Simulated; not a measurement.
# TiCuS2 (NaFeO2 type): one cell, many starting occupations (series 2), part 3 of 4

DFT+U has many self-consistent solutions. How far apart do the states of TiCuS2 (NaFeO2 type) lie when only the starting occupations change? Cell and atoms stay fixed. This structure was made by substitution into a known type, so it needn't be the compound's stable form.

DFT PBE+U (U_eff = 8 eV on Ti d), plane waves, PAW. The steps go on from the part before.

## Step 4: Random orbitals: single harmonics, first filling

Input file input.yaml:

```yaml
crystal:
  lattice:
    - [1.81031522, 1.04518598, 6.57213507]
    - [-1.81031522, 1.04518598, 6.57213507]
    - [0.0, -2.09037196, 6.57213507]
  atoms:
    - { symbol: Cu, position: [0.5, 0.5, 0.5] }
    - { symbol: Ti, position: [0.0, 0.0, 0.0], spin: 1.0 }
    - { symbol: S, position: [0.2667, 0.2667, 0.2667] }
    - { symbol: S, position: [0.7333, 0.7333, 0.7333] }
basis:
  ecutwfc: 420
  ecutrho_ratio: 4
kpoints:
  mp_grid: { grid: [6, 6, 6] }
hamiltonian:
  xc: pbe
  hubbard:
    sites:
      - { site: 1, l: d, u_eff: 8.0, starting_ns: [{ spin: up, occupation_matrix: s1up }, { spin: down, occupation_matrix: s1down }] }
    occupation_matrices:
      s1up:
        matrix:
          - [0.97, 0.0, 0.0, 0.0, 0.0]
          - [0.0, 0.02, 0.0, 0.0, 0.0]
          - [0.0, 0.0, 0.02, 0.0, 0.0]
          - [0.0, 0.0, 0.0, 0.02, 0.0]
          - [0.0, 0.0, 0.0, 0.0, 0.02]
      s1down:
        matrix:
          - [0.02, 0.0, 0.0, 0.0, 0.0]
          - [0.0, 0.02, 0.0, 0.0, 0.0]
          - [0.0, 0.0, 0.02, 0.0, 0.0]
          - [0.0, 0.0, 0.0, 0.02, 0.0]
          - [0.0, 0.0, 0.0, 0.0, 0.02]
    ns_hold: { iters: 5 }
scf:
  occupations: { method: gaussian, width: 0.05 }
  lower_state_search: "off"
  max_iter: 150
output:
  forces: true
  stress: true
  eigenvalues: true
  populations: true
  hubbard: { sites: [{ site: 1, l: d }] }
magnetization:
  spin_polarized: true
```

The typed matrices put 0.97 on the chosen orbitals and 0.02 on the others, and are held for 5 cycles.

Run with:

```
> dft run input.yaml --threads 2 --pin off --max-ram 3072MiB --backend cpu --events-out ev --progress --plain --runs-dir out
```

Output:

```text
Warning: RAYON_NUM_THREADS=2 ignored (pool sized by the plan → 2); use --threads N
basis.fft_grid_basis auto: the FFT boxes are laid along the combinations [[1, 0, -1], [0, 1, -1], [0, 0, 1]] of the cell's own vectors, 3.621, 3.621 and 6.897 Å long. The dense box has 25×25×48 points. Along the cell's own vectors, as sized, it would have 48×48×48, 3.69 times as many. Of the 12 symmetry operations that the crystal satisfies within crystal.symmetry.tolerance (time reversal apart; of a slab, those that keep its plane) the dense box along the cell's own vectors carries 12, and the one as laid loses 8 of those. basis.fft_grid_basis: typed keeps the cell's own vectors: state it where this run's energies or levels are differenced outside the engine with another run's, or held beside a run that keeps those vectors.
Cu: projections on atomic orbitals take those of the free atom [Ne] 3s2 3p6 3d10 4s1, of charge +0.00 (hamiltonian.pseudopotentials.projection_atoms); the dataset's partial waves leave at most 2.0e-6 of an orbital's norm unspanned inside its sphere
Ti: projections on atomic orbitals take those of the free atom [Ne] 3s2 3p6 3d2 4s2, of charge +0.00 (hamiltonian.pseudopotentials.projection_atoms); the dataset's partial waves leave at most 4.1e-7 of an orbital's norm unspanned inside its sphere
S: projections on atomic orbitals take those of the free atom [Ne] 3s2 3p4, of charge +0.00 (hamiltonian.pseudopotentials.projection_atoms); the dataset's partial waves leave at most 1.6e-7 of an orbital's norm unspanned inside its sphere
Engine: dft, aarch64-unknown-linux-gnu
Pseudopotentials: kind: paw
Pseudopotential: Cu, paw, valence charge 19, recommended cutoff 420 eV (normal), Cu.paw
Pseudopotential: Ti, paw, valence charge 12, recommended cutoff 420 eV (normal), Ti.paw
Pseudopotential: S, paw, valence charge 6, recommended cutoff 420 eV (normal), S.paw
Functional definition: PBE
  parameter kappa = 0.804
  parameter beta = 0.06672455060314922
  exchange = pbe_x(kappa = kappa, mu = beta*pi^2/3)
  correlation = pbe_c(beta = beta)
Crystal: 4 atoms, lattice volume = 74.611 Å³
Basis set: ecut = 420 eV, 1449 PW (Γ), FFT grids on a1−a3, a2−a3, a3, exchange–correlation on 50×50×96 points (8 copies of the dense FFT grid, shifted against one another)
Bands: 27, of which v1, the nominal top of the filled ones, is band 22 counted from 1 (21 counted from 0)
Symmetry: 12 space group operations
Space group: R-3m (ITA 166), of the structure as read, at distance tolerance 4.2e-5 Å
Magnetic group: BNS 166.97 (UNI 1327), of the structure as read, at distance tolerance 4.2e-5 Å
k-points: 32 of 216
Non-local potential: Cu, projectors of the file, l = 0: 3, l = 1: 2, l = 2: 3, l = 3: 1
Non-local potential: Ti, projectors of the file, l = 0: 3, l = 1: 2, l = 2: 3, l = 3: 1
Non-local potential: S, projectors of the file, l = 0: 2, l = 1: 2, l = 2: 2
PAW form: soft (Blöchl's): semilocal exchange-correlation on the pseudo side does not see the compensation charge
PAW one-centre angular grid: Cu, 590 points (default); XC on 64 Gauss nodes
PAW one-centre angular grid: Ti, 590 points (default); XC on 64 Gauss nodes
PAW one-centre angular grid: S, 110 points (default); XC on 64 Gauss nodes
Initial density: superposition of atomic densities (chi_scale 0.1, normalization cell, long waves kept (reshape's long-wave potential 0.09 eV rms))
Starting moments: Σ|m| = 1 μB on 1 of 4 sites
Initial wavefunctions: pseudopotential atomic-orbital guess
Functional: x = pbe(κ = 0.804, μ = 0.2195149727645171), c = pbe(β = 0.06672455060314922)
SCF iter   1: F=—  HF=-10926.356582 eV  |F-HF|=—  |Δ(HF+E_count)|=         —  Δρ=4.75e-2 (↑4.75e-2 ↓3.36e-2)  dr2=7.33e0  dr2_m=2.20e-1  M=1.000 μB ∫|m|=1.127 μB  β_m=1.00  ethr=3.10e-3  ⟨swp⟩=5.4  Hψ=6954  notcnv=0
preconditioner: auto → Resta (q_TF=auto, 2.489 Å⁻¹)  ε∞=12.4  [insulator: Δε(μ)=0.321 eV  Ē_g=6.623 eV  σ=0.050 eV  W_gap=1.00  n_scr=22 (ndim 8)  ℏωp=22.3 eV  f_vac=0.000  D(μ)=0.00/eV (n_scr^D=0)  ε∞_Penn≈12.4]
spin=Collinear: Resta preconditioning applied to the charge; magnetization (m = ρ↑ − ρ↓) channel mixes plain (no charge-response kernel on spin).
SCF iter   2: F=—  HF=-10925.892684 eV  |F-HF|=—  |Δ(HF+E_count)|=   4.64e-1  Δρ=2.65e-2 (↑2.65e-2 ↓2.11e-2)  dr2=1.96e0  dr2_m=1.38e-2  M=1.000 μB ∫|m|=1.093 μB  β_m=1.00  ethr=3.10e-3  ⟨swp⟩=2.1  Hψ=3257  notcnv=0  defer=80
SCF iter   3: F=—  HF=-10925.583262 eV  |F-HF|=—  |Δ(HF+E_count)|=   3.09e-1  Δρ=1.46e-2 (↑1.46e-2 ↓1.29e-2)  dr2=1.18e0  dr2_m=2.55e-3  M=1.000 μB ∫|m|=1.104 μB  β_m=1.00  ethr=3.10e-3  ⟨swp⟩=2.0  Hψ=2835  notcnv=0  defer=86
SCF iter   4: F=—  HF=-10925.378212 eV  |F-HF|=—  |Δ(HF+E_count)|=   2.05e-1  Δρ=3.98e-3 (↑3.98e-3 ↓3.91e-3)  dr2=5.66e-2  dr2_m=1.47e-4  M=1.000 μB ∫|m|=1.105 μB  β_m=1.00  ethr=2.74e-3  ⟨swp⟩=2.3  Hψ=2620  notcnv=0  defer=86
SCF iter   5: F=—  HF=-10925.394737 eV  |F-HF|=—  |Δ(HF+E_count)|=   1.65e-2  Δρ=5.51e-3 (↑5.51e-3 ↓5.34e-3)  dr2=5.38e-2  dr2_m=5.34e-5  M=1.000 μB ∫|m|=1.099 μB  β_m=0.30  ethr=1.32e-4  ⟨swp⟩=2.2  Hψ=3797  notcnv=0  defer=88
SCF iter   6: F=—  HF=-10925.394398 eV  |F-HF|=—  |Δ(HF+E_count)|=   3.39e-4  Δρ=2.24e-3 (↑2.24e-3 ↓2.04e-3)  dr2=1.16e-2  dr2_m=3.27e-5  M=1.000 μB ∫|m|=1.097 μB  β_m=0.30  ethr=1.25e-4  ⟨swp⟩=2.0  Hψ=2216  notcnv=0  defer=88
Mixer restart at iter 6: flushing history
SCF iter   7: F=—  HF=-10925.719859 eV  |F-HF|=—  |Δ(HF+E_count)|=         —  Δρ=3.42e-3 (↑3.42e-3 ↓2.67e-3)  dr2=5.18e-2  dr2_m=1.16e-4  M=1.000 μB ∫|m|=1.114 μB  β_m=1.00  ethr=2.70e-5  ⟨swp⟩=3.8  Hψ=3269  notcnv=0  defer=89
SCF iter   8: F=—  HF=-10925.925580 eV  |F-HF|=—  |Δ(HF+E_count)|=   2.06e-1  Δρ=4.01e-3 (↑4.01e-3 ↓3.19e-3)  dr2=8.43e-2  dr2_m=1.24e-4  M=1.000 μB ∫|m|=1.130 μB  β_m=1.00  ethr=2.70e-5  ⟨swp⟩=2.5  Hψ=3267  notcnv=0  defer=78
SCF iter   9: F=—  HF=-10926.089163 eV  |F-HF|=—  |Δ(HF+E_count)|=   1.64e-1  Δρ=8.23e-3 (↑8.23e-3 ↓6.41e-3)  dr2=3.21e-1  dr2_m=6.09e-4  M=1.000 μB ∫|m|=1.157 μB  β_m=1.00  ethr=2.70e-5  ⟨swp⟩=2.9  Hψ=2982  notcnv=0  defer=73
[... 6 lines left out ...]
Mixer restart at iter 15: flushing history
spin-set hold released at iteration 15 (site moments' squared step at or under half its running peak, from the soft ceiling on): the magnetisation degrees of freedom join the quasi-Newton model from the next iteration; the mixer history was flushed
SCF iter  16: F=—  HF=-10926.182736 eV  |F-HF|=—  |Δ(HF+E_count)|=   1.44e-1  Δρ=5.39e-3 (↑5.30e-3 ↓5.39e-3)  dr2=1.81e-1  dr2_m=4.16e-4  M=1.000 μB ∫|m|=1.300 μB  β_m=0.38  ethr=2.70e-5  ⟨swp⟩=3.7  Hψ=4385  notcnv=0  defer=76
SCF iter  17: F=—  HF=-10926.155348 eV  |F-HF|=—  |Δ(HF+E_count)|=   2.74e-2  Δρ=2.35e-3 (↑2.33e-3 ↓2.35e-3)  dr2=1.52e-2  dr2_m=6.82e-4  M=1.000 μB ∫|m|=1.281 μB  β_m=0.43  ethr=2.70e-5  ⟨swp⟩=2.8  Hψ=3837  notcnv=0  defer=77
SCF iter  18: F=—  HF=-10926.161297 eV  |F-HF|=—  |Δ(HF+E_count)|=   5.95e-3  Δρ=2.38e-3 (↑2.38e-3 ↓1.25e-3)  dr2=5.04e-3  dr2_m=4.44e-4  M=1.000 μB ∫|m|=1.271 μB  β_m=0.58  ethr=2.70e-5  ⟨swp⟩=2.5  Hψ=2940  notcnv=0  defer=77
SCF iter  19: F=—  HF=-10926.167664 eV  |F-HF|=—  |Δ(HF+E_count)|=   6.37e-3  Δρ=1.46e-3 (↑1.46e-3 ↓5.98e-4)  dr2=3.40e-3  dr2_m=1.43e-4  M=1.000 μB ∫|m|=1.261 μB  β_m=0.75  ethr=1.17e-5  ⟨swp⟩=2.0  Hψ=3124  notcnv=0  defer=77
SCF iter  20: F=—  HF=-10926.168323 eV  |F-HF|=—  |Δ(HF+E_count)|=   6.58e-4  Δρ=3.79e-4 (↑3.79e-4 ↓8.45e-5)  dr2=1.86e-4  dr2_m=1.83e-5  M=1.000 μB ∫|m|=1.253 μB  β_m=0.87  ethr=7.91e-6  ⟨swp⟩=2.0  Hψ=3046  notcnv=0  defer=77
SCF iter  21: F=—  HF=-10926.168377 eV  |F-HF|=—  |Δ(HF+E_count)|=   5.41e-5  Δρ=1.03e-4 (↑5.05e-5 ↓1.03e-4)  dr2=1.09e-5  dr2_m=2.00e-6  M=1.000 μB ∫|m|=1.247 μB  β_m=0.94  ethr=4.33e-7  ⟨swp⟩=2.0  Hψ=2794  notcnv=0  defer=76
SCF iter  22: F=—  HF=-10926.168389 eV  |F-HF|=—  |Δ(HF+E_count)|=   1.25e-5  Δρ=2.29e-5 (↑2.29e-5 ↓1.99e-5)  dr2=7.22e-8  dr2_m=3.01e-7  M=1.000 μB ∫|m|=1.243 μB  β_m=0.97  ethr=2.33e-10  ⟨swp⟩=9.3  Hψ=9160  notcnv=0
SCF iter  23: F=—  HF=-10926.168391 eV  |F-HF|=—  |Δ(HF+E_count)|=   1.79e-6  Δρ=1.43e-5 (↑1.36e-5 ↓1.43e-5)  dr2=2.94e-7  dr2_m=3.57e-8  M=1.000 μB ∫|m|=1.241 μB  β_m=0.98  ethr=1.68e-10  ⟨swp⟩=5.9  Hψ=7027  notcnv=0
SCF iter  24: F=-10926.168391 eV  HF=-10926.168391 eV  |F-HF|=1.16e-8  |Δ(HF+E_count)|=   1.74e-7  Δρ=3.80e-6 (↑2.95e-6 ↓3.80e-6)  dr2=2.98e-8  dr2_m=1.31e-9  M=1.000 μB ∫|m|=1.241 μB  ethr=1.68e-10  ⟨swp⟩=2.7  Hψ=6406  notcnv=0
SCF 1 converged in 24 iterations: F = -10926.168391 eV  dr2 = 2.98e-8
SCF converged after 24 iterations
Magnetization: 1.0000 μB (22.0000 up, 21.0000 down)
Absolute magnetization: 1.2407 μB (∫|ρ↑−ρ↓|, with the PAW one-centre terms)
Spin contamination: 0.0176 ħ² per cell (⟨S²⟩ above its minimum at these occupations)
Per-site moments (μB) at R_I (Å): [(-0.005615394987739291, 1.185506146200361), (0.9037573575112797, 1.0184361873816705), (-0.04189225966213986, 1.018436187381671), (-0.04189225966213959, 1.0184361873816705)]
Free energy (F): -10926.168391 eV
Harris-Foulkes:  -10926.168391 eV  (|F-HF|=1.16e-8)
Internal energy: -10926.168391 eV  (E = F + TS)
E sigma→0 (E₀):  -10926.168391 eV
Fermi energy:    9.404847 eV
--- Per-component energies (eV) ---
  E_band       = -676.840471
  E_kinetic    = 786.772180
  E_local      = -6740.979868  (includes V_loc(G=0)·N_el)
  E_nonlocal   = 477.256945
  E_hartree    = 2939.394890
  E_xc         = -378.602024
  E_vxc        = -408.637432  (∫ρ·V_xc dr)
  E_hubbard    = 4.113264  (on-site DFT+U / exact-exchange correction)
  E_vhub       = -1.011308  (the Hubbard potential's part of the band-sum identity)
  E_paw        = -3930.922058  (= ΣΔE_a)
  E_vpaw       = -669.037691  (= ΣTr[D̂ρ^β])
  E_aug_tail   = 0.000411  (compensation charges beyond the density's cutoff)
  E_ewald      = -4083.202133
  E_smearing   = -0.000000  (= −TS)
  E_closure    = 0.000000  (closes the sum)
  Σ components = -10926.168391   (vs F -10926.168391, Δ=0.00e0)
--- Specified on-site occupations, and those of the state reported ---
  electrons in the specified blocks: 1.1500 specified, 2.3095 found
  site 1 (l=d) ↑: largest change of an orbital's occupation 0.2825; electrons 1.0500 specified, 1.7068 found; spectral distance 0.4033
  site 1 (l=d) ↓: largest change of an orbital's occupation 0.2114; electrons 0.1000 specified, 0.6027 found; spectral distance 0.3026
--- Forces (eV/Å), atoms counted from 1 ---
  atom   1  Cu    -0.00000000     0.00000000     0.00000000
  atom   2  Ti    -0.00000000     0.00000000     0.00000000
  atom   3  S     -0.00000000     0.00000000    -2.27465952
  atom   4  S      0.00000000    -0.00000000     2.27465952
  max |Σ_I F_I| component: 9.25e-18 eV/Å
--- Stress (GPa, compression-positive) ---
        6.728883       0.000000      -0.000000
        0.000000       6.728883       0.000000
       -0.000000       0.000000       0.689009
  P = ⅓ Tr σ = 4.7156 GPa (47.156 kbar)
--- Band table (eV; the first three rows and the last of 64) ---
  k-point 0 ↑: bands = ["-101.7981", "-59.2320", "-59.2315", "-59.2315", "-50.0968", "-26.4194", "-26.4194", "-26.0356", "-5.0039", "-3.4740", "1.6961", "5.6563", "5.7235", "5.7235", "7.2915", "7.7931", "7.8364", "7.8364", "7.9288", "7.9288", "8.0107", "8.0107", "10.5741", "11.7435", "11.7435", "12.4102", "12.4102"]
  k-point 1 ↑: bands = ["-101.7980", "-59.2320", "-59.2317", "-59.2316", "-50.0942", "-26.4367", "-26.4232", "-26.0324", "-4.7252", "-3.3902", "2.0534", "5.0642", "5.6879", "5.7727", "6.5342", "7.1546", "7.3975", "7.7845", "7.9047", "7.9160", "8.1598", "8.5023", "10.7671", "11.7401", "11.9546", "12.0879", "12.2389"]
  k-point 2 ↑: bands = ["-101.7977", "-59.2321", "-59.2319", "-59.2317", "-50.0895", "-26.4703", "-26.4310", "-26.0263", "-4.0462", "-3.2699", "2.9508", "4.2150", "4.5810", "5.9135", "5.9658", "6.6225", "6.7088", "7.7146", "8.0274", "8.0545", "8.2044", "8.4382", "10.6270", "11.4927", "11.7780", "12.8581", "13.1166"]
  k-point 31 ↓: bands = ["-101.8068", "-59.2472", "-59.2372", "-59.2372", "-49.1540", "-25.7394", "-25.7394", "-24.5796", "-4.8708", "-3.6932", "4.6187", "5.0822", "6.1576", "6.1576", "7.2270", "7.2270", "7.7536", "7.8767", "7.8767", "8.6200", "8.6200", "12.1707", "12.1707", "12.2197", "13.0134", "13.0134", "13.4371"]
Occupation matrices written to <dir>
--- Löwdin populations: 4 sites ---
  site symbol       q [e]    m [muB]
     0     Cu     18.4462     0.0022
     1     Ti     10.8694     1.1207
     2      S      6.7391    -0.0676
     3      S      6.7391    -0.0676
  spilling = 0.004797 (of n_electrons = 43.000000)
--- Occupation matrices: 1 shell (run DFT+U table (all-electron-ortho-atomic); ε = 5.01e-3) ---
  Ti1 d_3D: site group D3d (-3m)
  Ti1 d_3D up     Tr n = 1.7068  λ = 0.056 0.056 0.303 0.303 0.989  [2× x2-y2 0.27 (T2g 0.98) Eg(1.00) | 2× xz 0.27 (Eg 0.98) Eg(1.00) | z2 1.00 (T2g 1.00) A1g(1.00)]
  Ti1 d_3D dn     Tr n = 0.6027  λ = 0.038 0.051 0.051 0.231 0.231  [z2 1.00 (T2g 1.00) A1g(1.00) | 2× x2-y2 0.29 (T2g 0.99) Eg(1.00) | 2× xz 0.29 (Eg 0.99) Eg(1.00)]
  specified occupation → Ti1 d_3D up: matrix, ‖Δ‖_F = 0.4033, Tr Δ = -0.6568, displaced = 0.3284, d_λ = 0.4033; orbital distance = 0.0000
  specified occupation → Ti1 d_3D dn: matrix, ‖Δ‖_F = 0.3026, Tr Δ = -0.5027, displaced = 0.2513, d_λ = 0.3026; orbital distance = 0.0000
  Tr n, λ and their labels are of the run-group-symmetrised matrices; stabiliser: 12 of 24 elements of G0×{1,Θ} (closed), max defect 7.5e-16 at τ = 1.1e-3
```

Run time: 22 s. Hardware: 2 threads of Arm Neoverse N1, shared host; peak memory 0.5 GiB.

End state: a gap on the mesh of 1.39 eV, pressure 4.7 GPa, moments in spheres Ti 0.90 μB, largest force component 2.27 eV/Å, 12 symmetry operations imposed.

The shells' filling, with natural orbitals sorted by occupation:

```csv
shell,channel,electrons,over 0.8,0.2 to 0.8,under 0.2
Ti 3d (atom 2),up,1.71,1,2,2
Ti 3d (atom 2),down,0.60,0,2,3
```

[end of part 3 of 4]
